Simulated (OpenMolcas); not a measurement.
# Fe²⁺ among point charges: CASSCF levels and susceptibility, part 2 of 2

How does a field of 6 point charges split the states of Fe²⁺, and what χT follows?

OpenMolcas 26.06; ANO-RCC-VDZP, DKH2, active space 6 electrons in 5 orbitals (3d), orbitals: per spin and parity. Surroundings: 6 point charges of -2 e arranged as a trigonal antiprism (D3d), 2.1 Å from the ion, with a polar angle of 58.6° against the regular 54.74°. The active orbitals were held to one l.

### 6 State interaction with spin-orbit coupling

File a.inp:

```
&RASSI
NrOfJobIphs=3 5 45 50
1 2 3 4 5
1 2 3 4 5 6 7 8 9 10 11 12 13 14 15 16 17 18 19 20 21 22 23 24 25 26 27
28 29 30 31 32 33 34 35 36 37 38 39 40 41 42 43 44 45
1 2 3 4 5 6 7 8 9 10 11 12 13 14 15 16 17 18 19 20 21 22 23 24 25 26 27
28 29 30 31 32 33 34 35 36 37 38 39 40 41 42 43 44 45 46 47 48 49 50
IphNames
JOB001
JOB002
JOB003
EJob
SpinOrbit
DIPRint=1.0
SOCoupling=1000.0
Subsets=2
Property=9
'ANGMOM' 1 'ANGMOM' 2 'ANGMOM' 3 'MLTPL  1' 1 'MLTPL  1' 2 'MLTPL  1' 3
'AMFI' 1 'AMFI' 2 'AMFI' 3
SOProperty=3
'ANGMOM' 1 'ANGMOM' 2 'ANGMOM' 3
```

The log of the run:

```text
SPIN-FREE ENERGIES:
  (Shifted by EMIN (a.u.) =      -1276.5884263484)

 SF State       Relative EMIN(au)   Rel lowest level(eV)    D:o, cm**(-1)      L_eff

     1             0.0000000000        0.0000000000              0.0000         2.0
     2             0.0090727303        0.2468815679           1991.2341         2.0
     3             0.0090727588        0.2468823434           1991.2404         2.0
     4             0.0335869834        0.9139483772           7371.4908         2.0
     5             0.0335870167        0.9139492841           7371.4981         2.0
     6             0.0966624827        2.6303201516          21214.9628         4.1
     7             0.0980959881        2.6693278208          21529.5808         4.4
     8             0.0980959948        2.6693280049          21529.5823         4.4
     9             0.1043865091        2.8405016180          22910.1906         4.7
    10             0.1043865148        2.8405017729          22910.1919         4.7
    11             0.1074287732        2.9232858413          23577.8904         4.8
    12             0.1116212469        3.0373688626          24498.0320         4.3
    13             0.1116212515        3.0373689886          24498.0330         4.3
    14             0.1163946920        3.1672609203          25545.6821         4.4
    15             0.1196387131        3.2555352332          26257.6625         4.6
    16             0.1196387254        3.2555355671          26257.6652         4.6
    17             0.1245518506        3.3892285150          27335.9715         3.8
    18             0.1248256651        3.3966793861          27396.0668         3.0
    19             0.1248256773        3.3966797195          27396.0695         3.0
    20             0.1301502904        3.5415698213          28564.6870         3.2
    51             0.1322824615        3.5995891524          29032.6445         5.1
    21             0.1323101192        3.6003417574          29038.7146         4.0
    22             0.1323101221        3.6003418359          29038.7153         4.0
    23             0.1342034028        3.6518606287          29454.2424         3.8
    24             0.1374215125        3.7394298552          30160.5358         3.5
    25             0.1374215182        3.7394300096          30160.5370         3.5
    26             0.1387745290        3.7762473093          30457.4886         3.0
    27             0.1394428334        3.7944327983          30604.1645         3.3
    52             0.1415248965        3.8510886208          31061.1245         5.6
    28             0.1422125368        3.8698002691          31212.0441         3.9
    29             0.1422125504        3.8698006384          31212.0471         3.9
    53             0.1460663167        3.9746669606          32057.8510         5.3
    54             0.1460663254        3.9746671986          32057.8529         5.3
    30             0.1477162331        4.0195634734          32419.9658         4.1
    31             0.1477162442        4.0195637769          32419.9683         4.1
    55             0.1543491627        4.2000546839          33875.7256         5.8
    32             0.1563237221        4.2537851817          34309.0913         4.0
    56             0.1574049115        4.2832058436          34546.3849         5.9
    57             0.1574049193        4.2832060565          34546.3866         5.9
    33             0.1590322607        4.3274882712          34903.5468         3.6
Eigenvalues of complex Hamiltonian:
   -----------------------------------
  (Shifted by EMIN (a.u.) =      -1276.5884263484)

 SO State       Relative EMIN(au)   Rel lowest level(eV)    D:o, cm**(-1)     J-value

     1            -0.0004428340        0.0000000000              0.0000         3.3
     2            -0.0003827883        0.0016339267             13.1785         3.2
     3            -0.0003827879        0.0016339377             13.1786         3.2
     4            -0.0001998264        0.0066125734             53.3340         2.5
     5            -0.0001998264        0.0066125734             53.3340         2.5
     6             0.0087820310        0.2510213647           2024.6238         2.4
     7             0.0088156916        0.2519373147           2032.0115         2.1
     8             0.0088156959        0.2519374319           2032.0124         2.1
     9             0.0088678120        0.2533555848           2043.4506         2.2
    10             0.0090003832        0.2569630314           2072.5466         2.4
    11             0.0090003884        0.2569631728           2072.5478         2.4
    12             0.0090288735        0.2577382896           2078.7995         2.2
    13             0.0091081224        0.2598947626           2096.1926         2.4
    14             0.0091081408        0.2598952641           2096.1967         2.4
    15             0.0091666761        0.2614880904           2109.0437         2.1
    16             0.0326793691        0.9013010618           7269.4833         1.8
    17             0.0326793691        0.9013010620           7269.4833         1.8
    18             0.0331003707        0.9127570980           7361.8825         2.4
    19             0.0331302272        0.9135695349           7368.4352         2.3
    20             0.0335588796        0.9252337622           7462.5136         2.4
    21             0.0335589128        0.9252346644           7462.5208         2.4
    22             0.0340084381        0.9374668717           7561.1802         2.3
    23             0.0340084381        0.9374668720           7561.1802         2.3
    24             0.0344632497        0.9498429242           7660.9998         1.7
    25             0.0344633818        0.9498465205           7661.0288         1.7
    26             0.0959717077        2.6235733343          21160.5460         4.0
    27             0.0961067126        2.6272470029          21190.1761         3.8
    28             0.0961067152        2.6272470756          21190.1767         3.8
    29             0.0973813048        2.6619304251          21469.9168         3.4
    30             0.0973813050        2.6619304306          21469.9168         3.4
    31             0.0982602756        2.6858484389          21662.8286         3.4
    32             0.0982602795        2.6858485455          21662.8295         3.4
    33             0.0983122247        2.6872620457          21674.2301         3.2
    34             0.0984919135        2.6921516277          21713.6672         3.5
    35             0.1039937499        2.8418642213          22921.1807         3.7
    36             0.1042253894        2.8481674534          22972.0197         3.4
    37             0.1042253918        2.8481675204          22972.0203         3.4
    38             0.1042642099        2.8492238135          22980.5399         3.6
    39             0.1042642133        2.8492239052          22980.5406         3.6
    40             0.1042679304        2.8493250548          22981.3564         3.4
    41             0.1072444506        2.9303202958          23634.6271         3.8
Weights of the five most important spin-orbit-free states for each spin-orbit state.

 SO State  Total energy (au)           Spin-free states, spin, and weights
 -------------------------------------------------------------------------------------------------------
    1        -0.000443       1 2.0  0.9705    2 2.0  0.0136    3 2.0  0.0136    4 2.0  0.0006    5 2.0  0.0006
    2        -0.000383       1 2.0  0.9746    2 2.0  0.0189    3 2.0  0.0045    5 2.0  0.0009    6 1.0  0.0002
    3        -0.000383       1 2.0  0.9746    3 2.0  0.0189    2 2.0  0.0045    4 2.0  0.0009    6 1.0  0.0002
    4        -0.000200       1 2.0  0.9882    3 2.0  0.0053    2 2.0  0.0053    4 2.0  0.0003    5 2.0  0.0003
    5        -0.000200       1 2.0  0.9882    2 2.0  0.0053    3 2.0  0.0053    5 2.0  0.0003    4 2.0  0.0003
    6         0.008782       2 2.0  0.4963    3 2.0  0.4960    4 2.0  0.0032    5 2.0  0.0032    7 1.0  0.0002
    7         0.008816       2 2.0  0.5732    3 2.0  0.4207    5 2.0  0.0019    4 2.0  0.0018    1 2.0  0.0016
    8         0.008816       3 2.0  0.5730    2 2.0  0.4209    4 2.0  0.0019    5 2.0  0.0018    1 2.0  0.0016
    9         0.008868       3 2.0  0.4930    2 2.0  0.4927    1 2.0  0.0056    5 2.0  0.0037    4 2.0  0.0037
   10         0.009000       2 2.0  0.5892    3 2.0  0.3919    1 2.0  0.0136    5 2.0  0.0031    4 2.0  0.0011
   11         0.009000       3 2.0  0.5891    2 2.0  0.3920    1 2.0  0.0136    4 2.0  0.0031    5 2.0  0.0011
   12         0.009029       3 2.0  0.4994    2 2.0  0.4993    4 2.0  0.0003    5 2.0  0.0003   12 1.0  0.0001
```

These steps: 19 s of run time, 1 thread of Arm Neoverse V2, shared host.

States without spin-orbit coupling:

```tsv
state	degeneracy	E (cm-1)	free-ion L (%)
5A1	1	0	D (100)
5E	2	1991	D (100)
5E	2	7371	D (100)
3A2	1	21215	H (60)
3E	2	21530	H (72)
3E	2	22910	H (80)
3A1	1	23578	H (86)
3E	2	24498	H (60)
3A2	1	25546	H (70)
3E	2	26258	H (72)
3A1	1	27336	G (75)
3E	2	27396	P (59)
3A2	1	28565	P (54)
1A1	1	29033	I (53)
3E	2	29039	G (67)
3A2	1	29454	G (42)
3E	2	30161	F (60)
3A2	1	30457	F (90)
3A1	1	30604	F (67)
1A2	1	31061	I (79)
3E	2	31212	F (37)
1E	2	32058	I (62)
3E	2	32420	G (75)
1A1	1	33876	I (87)
```

With spin-orbit coupling:

```
E (cm-1)  Degeneracy  Label  2S+1               g
     0.0           1     A1     5                
    13.2           2      E     5  0.00 0.00 3.99
    53.3           2      E     5  0.00 0.00 7.97
    2025           1     A2     5                
    2032           2      E     5  0.00 0.00 7.19
    2043           1     A1     5                
    2073           2      E     5  0.00 0.00 2.57
    2079           1     A2     5                
    2096           2      E     5  0.00 0.00 0.17
    2109           1     A1     5                
    7269           2      E     5  0.00 0.00 9.39
    7362           1     A2     5                
    7368           1     A1     5                
    7463           2      E     5  0.00 0.00 1.77
    7561           2      E     5  0.00 0.00 2.06
    7661           2            5  0.00 0.00 5.92
   21161           1     A1     3                
   21190           2      E     3  0.00 0.00 3.93
   21470           2      E     3  0.00 0.00 7.23
   21663           2      E     3  0.00 0.00 3.51
   21674           1     A1     3                
   21714           1     A2     3                
   22921           1     A2     3                
   22972           2      E     3  0.00 0.00 1.58
```

The table of states holds 24 of 67 computed; the rest, higher up, is left out. Principal g values are given for doublets only; a zero marks a field direction without first-order Zeeman splitting.

Powder χT (cm³ K/mol): 0.78 at 2 K, 1.85 at 5 K, 2.75 at 10 K, 3.22 at 20 K, 3.47 at 50 K, 3.51 at 100 K, 3.53 at 150 K, 3.55 at 200 K, 3.56 at 250 K, 3.58 at 300 K.

Orbitals of the lowest block (energies include the constant potential of the surroundings):

```tsv
shell	space	energy (hartree)	mean occupation	⟨r²⟩ (bohr²)
1s	inactive	-261.3196	2.000	0.00455
2s	inactive	-30.0779	2.000	0.0831
2p	inactive	-25.1488	6.000	0.0677
3s	inactive	-1.9109	2.000	0.759
3p	inactive	-0.4257	6.000	0.874
3d	RAS2		6.000	1.51
```

### 7 Outcome

The summary covers parts 1 to 2.

| quantity | value |
| --- | --- |
| method | CASSCF |
| spin-free ground state | 5A1, 1-fold in its orbital part |
| first state of the same spin within the active space | 5E at 1990 cm⁻¹ |
| lowest level | 1-fold A1 |
| next level | 13.2 cm⁻¹ |
| χT at 300 K | 3.58 cm³ K/mol |
| effective moment at 300 K | 5.35 μB |

What this shows: The spin-free ground state (5A1) comes to 100 % from free-ion D terms and keeps the highest spin of the shell. χT at 300 K is 3.58, against 3.01 cm³ K/mol for the spin alone, so orbital moment adds to it. An active space of the d shell alone favours high spin; real ions in strong fields can be low spin. The field of point charges can differ much from that of real complexes. With metal d orbitals alone active, the gaps between spin states are rough; where two lie within a few thousand cm-1, their order is open. Point charges carry no covalency, so the field is a model and not that of real ligands.
